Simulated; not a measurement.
# CaOs3: one candidate structure

Aim: relax CaOs3 from this start, Ni3Sn (D0_19) type (P6_3/mmc, No. 194), and see where it ends.

Program: an electronic-structure code. Level of theory: DFT PBE, scalar-relativistic, plane waves, PAW. These are calculated values, not measurements.

1 further run of the same task is left out (it didn't finish).

### Step 1. The starting structure

Symmetry: P6_3/mmc, No. 194, hexagonal system. Conventional cell: a = 5.837 Å, b = 5.837 Å, c = 4.685 Å, α = 90.00°, β = 90.00°, γ = 120.00°. Ca (site symmetry -6m2) has 12 Os at 2.88 to 2.92 Å as nearest neighbours. Os (site symmetry mm2) is surrounded by 4 Ca at 2.88 to 2.92 Å and 8 Os at 2.89 to 2.92 Å.

As a file:

```
Ca Os
1.0
     5.83731    0.00000    0.00000
    -2.91866    5.05526    0.00000
     0.00000    0.00000    4.68534
Ca Os
2 6
Direct
  0.33333 0.66667 0.25000
  0.66667 0.33333 0.75000
  0.83300 0.66600 0.25000
  0.16700 0.83300 0.75000
  0.33400 0.16700 0.25000
  0.16700 0.33400 0.75000
  0.83300 0.16700 0.25000
  0.66600 0.83300 0.75000
```

### Step 2. A first look at the start

The input, input.yaml:

```yaml
crystal:
  lattice:
    - [5.8373108018, 0.0, 0.0]
    - [-2.9186554009, 5.0552594441, 0.0]
    - [0.0, 0.0, 4.6853425706]
  atoms:
    - { symbol: Ca, position: [0.3333333333, 0.6666666667, 0.25] }
    - { symbol: Ca, position: [0.6666666667, 0.3333333333, 0.75] }
    - { symbol: Os, position: [0.833, 0.666, 0.25] }
    - { symbol: Os, position: [0.167, 0.833, 0.75] }
    - { symbol: Os, position: [0.334, 0.167, 0.25] }
    - { symbol: Os, position: [0.167, 0.334, 0.75] }
    - { symbol: Os, position: [0.833, 0.167, 0.25] }
    - { symbol: Os, position: [0.666, 0.833, 0.75] }
basis:
  ecutwfc: 420
kpoints:
  mp_grid: { grid: [6, 6, 4] }
hamiltonian:
  xc: pbe
scf:
  occupations: { method: gaussian, width: 0.1 }
  lower_state_search: "off"
output:
  forces: true
  stress: true
  eigenvalues: true
```

Command:

```
> dft run input.yaml --threads 1 --pin off --max-ram 2560MiB --backend cpu --events-out ev --progress --plain --runs-dir out
```

The log of the run (excerpt; [...] marks lines left out):

```text
[...]
SCF converged after 6 iterations
Free energy (F): -71933.691735 eV
[...]
E sigma→0 (E₀):  -71933.671571 eV
Entropy (-TS):   -0.040327 eV (-5.041 meV/atom)
Fermi energy:    18.022854 eV
[...]
--- Forces (eV/Å), atoms counted from 1 ---
  atom   1  Ca     0.00000000    -0.00000000     0.00000000
  atom   2  Ca    -0.00000000     0.00000000     0.00000000
  atom   3  Os     0.00000000     0.73731920     0.00000000
  atom   4  Os    -0.63853716     0.36865960     0.00000000
  atom   5  Os    -0.63853716    -0.36865960     0.00000000
  atom   6  Os    -0.00000000    -0.73731920     0.00000000
  atom   7  Os     0.63853716    -0.36865960     0.00000000
  atom   8  Os     0.63853716     0.36865960     0.00000000
[...]
--- Stress (GPa, compression-positive) ---
      -11.180354       0.000000       0.000000
        0.000000     -11.180354       0.000000
        0.000000       0.000000     -10.782043
  P = ⅓ Tr σ = -11.0476 GPa (-110.476 kbar)
--- Band table (eV; the first three rows and the last of 21) ---
[...]
```

Run time: 12 s. Hardware: 1 thread of Arm Neoverse V1, shared host; peak memory 0.46 GiB.

Read-out: pressure -11.0 GPa, largest force 0.74 eV/Å, gap on this mesh none (metal). Stress or forces are large, so a loose relaxation on a coarse mesh comes first.

### Step 3. A loose first relaxation

input.yaml: that of step 2 with these lines changed.

```diff
@@ -17,3 +17,3 @@
 kpoints:
-  mp_grid: { grid: [6, 6, 4] }
+  mp_grid: { grid: [3, 3, 4] }
 hamiltonian:
@@ -27 +27,6 @@
   eigenvalues: true
+relax:
+  adjacent_minimum: "off"
+  f_tol: 0.04
+  max_steps: 70
+  cell: { stress_tol: 0.4 }
```

Command:

```
> dft run input.yaml --threads 1 --pin off --max-ram 2560MiB --backend cpu --events-out ev --progress --plain --runs-dir out
```

The log of the run:

```text
Warning: RAYON_NUM_THREADS=1 ignored (pool sized by the plan → 1); use --threads N
Engine: dft, aarch64-unknown-linux-gnu
Pseudopotentials: kind: paw
Pseudopotential: Ca, paw, valence charge 10, recommended cutoff 420 eV (normal), Ca.paw
Pseudopotential: Os, paw, valence charge 16, recommended cutoff 420 eV (normal), Os.paw
Functional definition: PBE
  parameter kappa = 0.804
  parameter beta = 0.06672455060314922
  exchange = pbe_x(kappa = kappa, mu = beta*pi^2/3)
  correlation = pbe_c(beta = beta)
Crystal: 8 atoms, lattice volume = 138.260 Å³
Basis set: ecut = 420 eV, 2691 PW (Γ), exchange–correlation on 80×80×64 points (8 copies of the dense FFT grid, shifted against one another)
Bands: 70, of which v1, the nominal top of the filled ones, is band 58 counted from 1 (57 counted from 0)
Symmetry: 24 space group operations
Space group: P63/mmc (ITA 194), of the structure as read, at distance tolerance 5.2e-5 Å
k-points: 9 of 36
Non-local potential: Ca, projectors of the file, l = 0: 3, l = 1: 2, l = 2: 2
Non-local potential: Os, projectors of the file, l = 0: 3, l = 1: 2, l = 2: 2, l = 3: 1
PAW form: soft (Blöchl's): semilocal exchange-correlation on the pseudo side does not see the compensation charge
PAW one-centre angular grid: Ca, 110 points (default); XC on 64 Gauss nodes
PAW one-centre angular grid: Os, 590 points (default); XC on 64 Gauss nodes
Initial density: superposition of atomic densities (neutral atoms: chi_scale 0, normalization atom), corrected by the library's trained network
Initial wavefunctions: pseudopotential atomic-orbital guess
Functional: x = pbe(κ = 0.804, μ = 0.2195149727645171), c = pbe(β = 0.06672455060314922)
SCF iter   1: F=—  HF=-71933.669068 eV  |F-HF|=—  |Δ(HF+E_count)|=         —  Δρ=7.73e-3  dr2=3.92e-2  ethr=1.77e-3  ⟨swp⟩=5.9  Hψ=2257  notcnv=0
preconditioner: auto → Kerker (q_TF=auto, 2.650 Å⁻¹)  [metal: Δε(μ)=0.031 eV  Ē_g=7.560 eV  σ=0.100 eV  W_gap=0.17  n_scr=44 (ndim 8)  ℏωp=25.3 eV  f_vac=0.000  D(μ)=8.97/eV (n_scr^D=82)]
SCF iter   2: F=—  HF=-71933.668718 eV  |F-HF|=—  |Δ(HF+E_count)|=   3.50e-4  Δρ=4.46e-3  dr2=1.49e-2  ethr=3.38e-5  ⟨swp⟩=1.0  Hψ=729  notcnv=0
SCF iter   3: F=—  HF=-71933.668314 eV  |F-HF|=—  |Δ(HF+E_count)|=   4.04e-4  Δρ=4.84e-4  dr2=3.27e-4  ethr=1.29e-5  ⟨swp⟩=2.0  Hψ=793  notcnv=0
SCF iter   4: F=—  HF=-71933.668296 eV  |F-HF|=—  |Δ(HF+E_count)|=   1.84e-5  Δρ=1.42e-4  dr2=3.18e-5  ethr=2.82e-7  ⟨swp⟩=2.0  Hψ=801  notcnv=0
SCF iter   5: F=—  HF=-71933.668170 eV  |F-HF|=—  |Δ(HF+E_count)|=   1.26e-4  Δρ=4.01e-5  dr2=3.83e-6  ethr=2.74e-8  ⟨swp⟩=2.0  Hψ=801  notcnv=0
SCF iter   6: F=—  HF=-71933.668169 eV  |F-HF|=—  |Δ(HF+E_count)|=   6.76e-7  Δρ=9.38e-6  dr2=2.05e-7  ethr=3.30e-9  ⟨swp⟩=2.0  Hψ=825  notcnv=0
SCF iter   7: F=-71933.668169 eV  HF=-71933.668169 eV  |F-HF|=9.02e-9  |Δ(HF+E_count)|=   3.88e-8  Δρ=2.74e-6  dr2=1.41e-8  ethr=8.62e-11  ⟨swp⟩=7.8  Hψ=2280  notcnv=0
SCF 1 converged in 7 iterations: F = -71933.668169 eV  dr2 = 1.41e-8
relax step   1: F+E_penalty+E_count = -71933.66816885 eV  Δ(F+E_penalty+E_count) = +0.000e0 eV  max|allowed force component| = 6.378e-1 eV/Å  Δτ_max = 0.0000 Å  P = -10.833 GPa  Ω = 138.260 Å³  (7 SCF iters, dr2 threshold 1.00e-7 eV, accepted)
Crystal: 8 atoms, lattice volume = 119.952 Å³
Basis set: ecut = 420 eV, 2331 PW (Γ), exchange–correlation on 80×80×64 points (8 copies of the dense FFT grid, shifted against one another)
Initial density: handed on by an earlier stage of this run
Initial wavefunctions: those handed on with the density
iter 1 solved again at ethr=3.96e-4 eV; its pass at ethr=3.10e-3 eV (dr2=4.59e-1 eV) is discarded
SCF iter   1: F=—  HF=-71933.351991 eV  |F-HF|=—  |Δ(HF+E_count)|=         —  Δρ=1.44e-2  dr2=4.61e-1  ethr=3.96e-4  ⟨swp⟩=1.0  Hψ=3136  notcnv=0
preconditioner: auto → Kerker (q_TF=auto, 2.713 Å⁻¹)  [metal: Δε(μ)=0.057 eV  Ē_g=8.390 eV  σ=0.100 eV  W_gap=0.31  n_scr=44 (ndim 8)  ℏωp=27.1 eV  f_vac=0.000  D(μ)=13.81/eV (n_scr^D=192)]
SCF iter   2: F=—  HF=-71933.269669 eV  |F-HF|=—  |Δ(HF+E_count)|=   8.23e-2  Δρ=7.12e-3  dr2=1.22e-1  ethr=3.96e-4  ⟨swp⟩=2.0  Hψ=829  notcnv=0
SCF iter   3: F=—  HF=-71933.240761 eV  |F-HF|=—  |Δ(HF+E_count)|=   2.89e-2  Δρ=1.64e-3  dr2=6.19e-3  ethr=1.05e-4  ⟨swp⟩=2.0  Hψ=947  notcnv=0
SCF iter   4: F=—  HF=-71933.238788 eV  |F-HF|=—  |Δ(HF+E_count)|=   1.97e-3  Δρ=3.69e-4  dr2=1.15e-4  ethr=5.33e-6  ⟨swp⟩=2.0  Hψ=856  notcnv=0
SCF iter   5: F=—  HF=-71933.238753 eV  |F-HF|=—  |Δ(HF+E_count)|=   3.49e-5  Δρ=6.20e-5  dr2=3.47e-6  ethr=9.92e-8  ⟨swp⟩=2.0  Hψ=849  notcnv=0
SCF iter   6: F=-71933.238753 eV  HF=-71933.238753 eV  |F-HF|=6.91e-9  |Δ(HF+E_count)|=   2.51e-8  Δρ=1.12e-5  dr2=1.04e-7  ethr=6.90e-10  ⟨swp⟩=6.0  Hψ=2429  notcnv=0
SCF 2 converged in 6 iterations: F = -71933.238753 eV  dr2 = 1.04e-7
relax step   2: F+E_penalty+E_count = -71933.23875294 eV  Δ(F+E_penalty+E_count) = +4.294e-1 eV  max|allowed force component| = 9.261e-1 eV/Å  Δτ_max = 0.0779 Å  P = +24.075 GPa  Ω = 119.952 Å³  energy of the carried Pulay correction = +4.948e-3 eV  (6 SCF iters, dr2 threshold 8.00e-7 eV, rejected (line search))
Crystal: 8 atoms, lattice volume = 131.910 Å³
Basis set: ecut = 420 eV, 2595 PW (Γ), exchange–correlation on 80×80×64 points (8 copies of the dense FFT grid, shifted against one another)
iter 1 solved again at ethr=1.85e-4 eV; its pass at ethr=3.10e-3 eV (dr2=2.15e-1 eV) is discarded
SCF iter   1: F=—  HF=-71934.088990 eV  |F-HF|=—  |Δ(HF+E_count)|=         —  Δρ=9.12e-3  dr2=2.18e-1  ethr=1.85e-4  ⟨swp⟩=1.0  Hψ=2617  notcnv=0
preconditioner: auto → Kerker (q_TF=auto, 2.670 Å⁻¹)  [metal: Δε(μ)=0.028 eV  Ē_g=7.729 eV  σ=0.100 eV  W_gap=0.15  n_scr=44 (ndim 8)  ℏωp=25.9 eV  f_vac=0.000  D(μ)=8.89/eV (n_scr^D=82)]
SCF iter   2: F=—  HF=-71934.050685 eV  |F-HF|=—  |Δ(HF+E_count)|=   3.83e-2  Δρ=4.91e-3  dr2=7.01e-2  ethr=1.85e-4  ⟨swp⟩=2.0  Hψ=778  notcnv=0
SCF iter   3: F=—  HF=-71934.033861 eV  |F-HF|=—  |Δ(HF+E_count)|=   1.68e-2  Δρ=1.10e-3  dr2=2.62e-3  ethr=6.04e-5  ⟨swp⟩=2.0  Hψ=926  notcnv=0
SCF iter   4: F=—  HF=-71934.033016 eV  |F-HF|=—  |Δ(HF+E_count)|=   8.45e-4  Δρ=2.40e-4  dr2=1.09e-4  ethr=2.25e-6  ⟨swp⟩=2.0  Hψ=858  notcnv=0
SCF iter   5: F=—  HF=-71934.032968 eV  |F-HF|=—  |Δ(HF+E_count)|=   4.77e-5  Δρ=6.27e-5  dr2=3.33e-6  ethr=9.41e-8  ⟨swp⟩=2.0  Hψ=872  notcnv=0
SCF iter   6: F=—  HF=-71934.032901 eV  |F-HF|=—  |Δ(HF+E_count)|=   6.72e-5  Δρ=1.21e-5  dr2=1.52e-7  ethr=2.87e-9  ⟨swp⟩=2.3  Hψ=929  notcnv=0
SCF iter   7: F=—  HF=-71934.032901 eV  |F-HF|=—  |Δ(HF+E_count)|=   5.20e-9  Δρ=2.49e-6  dr2=5.53e-9  ethr=1.31e-10  ⟨swp⟩=2.0  Hψ=848  notcnv=0
SCF iter   8: F=-71934.032901 eV  HF=-71934.032901 eV  |F-HF|=1.46e-11  |Δ(HF+E_count)|=  1.75e-10  Δρ=5.79e-7  dr2=3.10e-10  ethr=4.41e-12  ⟨swp⟩=3.2  Hψ=1718  notcnv=0
SCF 3 converged in 8 iterations: F = -71934.032901 eV  dr2 = 3.10e-10
relax step   3: F+E_penalty+E_count = -71934.03290083 eV  Δ(F+E_penalty+E_count) = -3.647e-1 eV  max|allowed force component| = 2.920e-1 eV/Å  Δτ_max = 0.0315 Å  P = -2.108 GPa  Ω = 131.910 Å³  energy of the carried Pulay correction = +1.640e-3 eV  (8 SCF iters, accepted)
[... 11 lines left out ...]
relax step   4: F+E_penalty+E_count = -71934.06255555 eV  Δ(F+E_penalty+E_count) = -2.965e-2 eV  max|allowed force component| = 1.687e-1 eV/Å  Δτ_max = 0.0156 Å  P = -0.633 GPa  Ω = 131.317 Å³  energy of the carried Pulay correction = +1.797e-3 eV  (6 SCF iters, dr2 threshold 8.00e-7 eV, accepted)
[... 11 lines left out ...]
relax step   5: F+E_penalty+E_count = -71934.07274614 eV  Δ(F+E_penalty+E_count) = -1.019e-2 eV  max|allowed force component| = 5.446e-2 eV/Å  Δτ_max = 0.0165 Å  P = +0.182 GPa  Ω = 131.291 Å³  energy of the carried Pulay correction = +1.804e-3 eV  (6 SCF iters, dr2 threshold 8.00e-7 eV, accepted)
[... 11 lines left out ...]
relax step   6: F+E_penalty+E_count = -71934.07439418 eV  Δ(F+E_penalty+E_count) = -1.648e-3 eV  max|allowed force component| = 1.371e-3 eV/Å  Δτ_max = 0.0106 Å  P = +0.023 GPa  Ω = 131.756 Å³  energy of the carried Pulay correction = +1.681e-3 eV  (6 SCF iters, dr2 threshold 4.61e-7 eV, accepted)
Initial wavefunctions: pseudopotential atomic-orbital guess (no wavefunctions were taken with the density)
iter 1 solved again at ethr=1.35e-7 eV; its pass at ethr=3.10e-3 eV (dr2=1.56e-4 eV) is discarded
SCF iter   1: F=—  HF=-71934.072300 eV  |F-HF|=—  |Δ(HF+E_count)|=         —  Δρ=1.27e-4  dr2=3.11e-6  ethr=1.35e-7  ⟨swp⟩=3.1  Hψ=3694  notcnv=0
preconditioner: auto → Kerker (q_TF=auto, 2.671 Å⁻¹)  [metal: Δε(μ)=0.062 eV  Ē_g=7.847 eV  σ=0.100 eV  W_gap=0.33  n_scr=44 (ndim 8)  ℏωp=25.9 eV  f_vac=0.000  D(μ)=10.31/eV (n_scr^D=136)]
SCF iter   2: F=—  HF=-71934.072256 eV  |F-HF|=—  |Δ(HF+E_count)|=   4.31e-5  Δρ=6.68e-5  dr2=8.21e-7  ethr=2.68e-9  ⟨swp⟩=2.1  Hψ=1063  notcnv=0
iter 3 did not close the SCF: its close was put off for the readings that it lacked (scf_convergence_deferred on its scf_iter line)
SCF iter   3: F=-71934.072257 eV  HF=-71934.072257 eV  |F-HF|=6.55e-10  |Δ(HF+E_count)|=   1.40e-7  Δρ=2.62e-6  dr2=2.70e-9  ethr=7.07e-10  ⟨swp⟩=3.0  Hψ=1150  notcnv=0
iter 4 did not close the SCF: its close was put off for the readings that it lacked (scf_convergence_deferred on its scf_iter line)
SCF iter   4: F=-71934.072257 eV  HF=-71934.072257 eV  |F-HF|=1.16e-10  |Δ(HF+E_count)|=   1.11e-9  Δρ=5.91e-7  dr2=3.81e-10  ethr=2.33e-12  ⟨swp⟩=2.0  Hψ=822  notcnv=0
iter 5 did not close the SCF: its close was put off for the readings that it lacked (scf_convergence_deferred on its scf_iter line)
SCF iter   5: F=-71934.072257 eV  HF=-71934.072257 eV  |F-HF|=1.46e-11  |Δ(HF+E_count)|=  4.37e-11  Δρ=8.73e-8  dr2=1.36e-11  ethr=1.00e-12  ⟨swp⟩=1.3  Hψ=641  notcnv=0
SCF iter   6: F=-71934.072257 eV  HF=-71934.072257 eV  |F-HF|=1.46e-11  |Δ(HF+E_count)|=  1.46e-11  Δρ=2.69e-8  dr2=1.05e-12  ethr=1.00e-12  ⟨swp⟩=1.0  Hψ=1296  notcnv=0
SCF 7 converged in 6 iterations: F = -71934.072257 eV  dr2 = 1.05e-12
relax step   7: F+E_penalty+E_count = -71934.07225663 eV  Δ(F+E_penalty+E_count) = +2.138e-3 eV  max|allowed force component| = 1.549e-3 eV/Å  Δτ_max = 0.0000 Å  P = +0.041 GPa  Ω = 131.756 Å³  stress off target by 5.86e-2 GPa  SCF on the basis re-selected at this cell (its energy is not comparable with the rows above)  (6 SCF iters)
basis re-selected at this cell: Δ(F+E_penalty+E_count) = +2.138e-3 eV, ΔP = +0.018 GPa vs the last step (what re-selecting the basis moved, of the pressure what is left beyond the Pulay correction that the steps carried, after the strain that the cell walked since its last selection, with what the two solves' SCF thresholds leave and, on support functions, any second-order correction that the steps lacked; it is no measure of the basis error at this ecutwfc). This SCF's stress stands 5.86e-2 GPa from its target on what of the cell is left free (relax.cell.stress_tol is 4.00e-1 GPa) and its largest allowed force component is 1.55e-3 eV/Å (relax.f_tol is 4.00e-2 eV/Å): within both
SCF converged after 6 iterations
Free energy (F): -71934.072257 eV
Harris-Foulkes:  -71934.072257 eV  (|F-HF|=1.46e-11)
Internal energy: -71934.020703 eV  (E = F + TS)
E sigma→0 (E₀):  -71934.046480 eV
Entropy (-TS):   -0.051554 eV (-6.444 meV/atom)
Fermi energy:    19.058396 eV
--- Per-component energies (eV) ---
  E_band       = -971.493303
  E_kinetic    = 3938.629956
  E_local      = -7321.373694  (includes V_loc(G=0)·N_el)
  E_nonlocal   = 118.287185
  E_hartree    = 2861.245656
  E_xc         = -1872.370033
  E_vxc        = -2043.417890  (∫ρ·V_xc dr)
  E_paw        = -55787.540270  (= ΣΔE_a)
  E_vpaw       = -1386.109706  (= ΣTr[D̂ρ^β])
  E_aug_tail   = -0.000459  (compensation charges beyond the density's cutoff)
  E_ewald      = -13870.899044
  E_smearing   = -0.051554  (= −TS)
  E_closure    = 0.000000  (closes the sum)
  Σ components = -71934.072257   (vs F -71934.072257, Δ=0.00e0)
--- Forces (eV/Å), atoms counted from 1 ---
  atom   1  Ca     0.00000000    -0.00000000     0.00000000
  atom   2  Ca    -0.00000000     0.00000000     0.00000000
  atom   3  Os    -0.00000000    -0.00154886     0.00000000
  atom   4  Os     0.00134135    -0.00077443     0.00000000
  atom   5  Os     0.00134135     0.00077443     0.00000000
  atom   6  Os    -0.00000000     0.00154886     0.00000000
  atom   7  Os    -0.00134135     0.00077443     0.00000000
  atom   8  Os    -0.00134135    -0.00077443     0.00000000
  max |Σ_I F_I| component: 2.43e-17 eV/Å
--- Stress (GPa, compression-positive) ---
        0.032583       0.000000       0.000000
       -0.000000       0.032583       0.000000
        0.000000       0.000000       0.058577
  P = ⅓ Tr σ = 0.0412 GPa (0.412 kbar)
--- Band table (eV; the first three rows and the last of 9) ---
  k-point 0: bands = ["-66.6975", "-66.6624", "-66.6624", "-66.6508", "-66.6392", "-66.6392", "-26.4436", "-26.3933", "-26.2662", "-26.2578", "-26.2578", "-26.1631", "-26.1631", "-26.1484", "-26.1484", "-26.0253", "-25.9871", "-25.9871", "-25.9101", "-25.9101", "-25.8906", "-25.8800", "-25.8800", "-25.8339", "-19.3106", "-19.2979", "-0.6114", "-0.6114", "-0.6053", "-0.5471", "-0.5471", "-0.5431", "10.8635", "13.7430", "14.1152", "14.1152", "14.2458", "14.2880", "14.3912", "14.3912", "15.2391", "15.2687", "15.2687", "16.4841", "16.9588", "16.9588", "17.2261", "17.5879", "17.5879", "17.9499", "17.9499", "18.2311", "18.8035", "18.8035", "18.8342", "18.8342", "18.9787", "18.9787", "19.2594", "19.2594", "19.6970", "20.6951", "20.6978", "21.0726", "21.5388", "21.7491", "22.9200", "22.9200", "23.3576", "23.3576"]
  k-point 1: bands = ["-66.6907", "-66.6590", "-66.6590", "-66.6576", "-66.6426", "-66.6426", "-26.4144", "-26.3892", "-26.3157", "-26.3157", "-26.2352", "-26.2209", "-26.2209", "-26.0583", "-26.0583", "-25.9976", "-25.9693", "-25.9693", "-25.9595", "-25.9098", "-25.9098", "-25.8705", "-25.8705", "-25.8623", "-19.3067", "-19.2983", "-0.6092", "-0.5974", "-0.5974", "-0.5710", "-0.5505", "-0.5505", "11.4908", "13.4510", "13.7451", "13.7451", "14.1991", "14.4989", "14.6322", "14.6322", "15.6649", "15.6649", "15.9489", "15.9489", "15.9500", "16.0256", "17.0106", "17.9177", "17.9177", "18.1589", "18.1589", "18.4427", "18.4427", "18.5045", "18.7101", "18.7101", "18.7937", "19.6232", "19.6232", "20.4265", "20.5069", "20.5826", "20.5826", "21.0915", "21.1639", "21.4733", "22.2535", "22.2535", "23.3467", "23.3467"]
  k-point 2: bands = ["-66.6742", "-66.6742", "-66.6508", "-66.6508", "-66.6508", "-66.6508", "-26.3875", "-26.3875", "-26.3099", "-26.3099", "-26.3099", "-26.3099", "-26.1140", "-26.1140", "-25.9706", "-25.9706", "-25.9706", "-25.9706", "-25.9303", "-25.9303", "-25.8908", "-25.8908", "-25.8908", "-25.8908", "-19.3008", "-19.3008", "-0.6056", "-0.6056", "-0.5687", "-0.5687", "-0.5687", "-0.5687", "12.7612", "12.7612", "14.0706", "14.0706", "14.0706", "14.0706", "14.5235", "14.5235", "15.6330", "15.6330", "15.6330", "15.6330", "15.6647", "15.6647", "17.9634", "17.9634", "17.9634", "17.9634", "18.0261", "18.0261", "18.4904", "18.4904", "19.5245", "19.5245", "19.5245", "19.5245", "20.1050", "20.1050", "20.1050", "20.1050", "21.2451", "21.2451", "21.3147", "21.3147", "22.3216", "22.3216", "22.3216", "22.3216"]
  k-point 8: bands = ["-66.6688", "-66.6688", "-66.6562", "-66.6562", "-66.6508", "-66.6508", "-26.3130", "-26.3130", "-26.3012", "-26.3012", "-26.2904", "-26.2904", "-26.0753", "-26.0753", "-26.0412", "-26.0412", "-25.9692", "-25.9692", "-25.9526", "-25.9526", "-25.9361", "-25.9361", "-25.9031", "-25.9031", "-19.2945", "-19.2945", "-0.6561", "-0.6561", "-0.6102", "-0.6102", "-0.5560", "-0.5560", "13.6893", "13.6893", "14.3958", "14.3958", "14.9547", "14.9547", "15.7366", "15.7366", "15.9396", "15.9396", "16.1110", "16.1110", "16.3995", "16.3995", "16.5364", "16.5364", "17.1585", "17.1585", "17.3192", "17.3192", "17.4892", "17.4892", "18.4292", "18.4292", "18.6758", "18.6758", "19.4393", "19.4393", "19.4746", "19.4746", "19.6492", "19.6492", "20.8672", "20.8672", "21.4604", "21.4604", "23.6411", "23.6411"]
--- Relaxed structure (6 steps of the walk, 5 accepted, 1 SCFs on fresh bases) ---
  F+E_penalty+E_count = -71934.07225663 eV   max|allowed force component| = 1.549e-3 eV/Å   (the final SCF, on the basis selected at the relaxed cell)
  cell:  # Å, volume = 131.7558 Å³
    - [5.78789978351523, 1.8117830188221364e-35, 0.0]
    - [-2.893949891757615, 5.012468247082642, 0.0]
    - [0.0, 0.0, 4.5414769184917425]
  atoms:
    - { symbol: Ca, position: [0.3333333333333333, 0.6666666666666667, 0.24999999999999994] }
    - { symbol: Ca, position: [0.6666666666666666, 0.3333333333333333, 0.7499999999999999] }
    - { symbol: Os, position: [0.8403345614958219, 0.6806691229916438, 0.24999999999999994] }
    - { symbol: Os, position: [0.15966543850417814, 0.8403345614958218, 0.7499999999999999] }
    - { symbol: Os, position: [0.31933087700835633, 0.15966543850417816, 0.24999999999999994] }
    - { symbol: Os, position: [0.15966543850417816, 0.31933087700835633, 0.7499999999999999] }
    - { symbol: Os, position: [0.8403345614958219, 0.15966543850417816, 0.24999999999999994] }
    - { symbol: Os, position: [0.6806691229916437, 0.8403345614958218, 0.7499999999999999] }
```

Wall time 43 s (1 thread of Arm Neoverse V1, shared host); peak memory 0.41 GiB.

Relaxation path:

```csv
step,E - E(step 1) (eV/cell),largest force component (eV/Å),pressure (GPa),volume (Å³)
1,0.0000,0.6378,-10.83,138.26
2,0.4294,0.9261,24.08,119.95
3,-0.3647,0.2920,-2.11,131.91
4,-0.3944,0.1687,-0.63,131.32
5,-0.4046,0.0545,0.18,131.29
6,-0.4062,0.0014,0.02,131.76
7,-0.4041,0.0015,0.04,131.76
```

Step 1 is the start. Step 7 repeats the geometry before it on a plane-wave basis chosen anew for that cell, so its energy need not be comparable with the rows above. Step 2 was tried and not accepted.

|  | before | after | change |
| --- | --- | --- | --- |
| a (Å) | 5.837 | 5.788 | -0.8 % |
| b (Å) | 5.837 | 5.788 | -0.8 % |
| c (Å) | 4.685 | 4.541 | -3.1 % |
| volume (Å³/atom) | 17.28 | 16.47 | -4.7 % |
| shortest distance (Å) | 2.884 | 2.772 | -3.9 % |
| space group (0.01 Å) | P6_3/mmc | P6_3/mmc | same |

Forces and stress were held to the start's 24 operations: a distortion of lower symmetry was not tested.

[end of part 1 of 3]
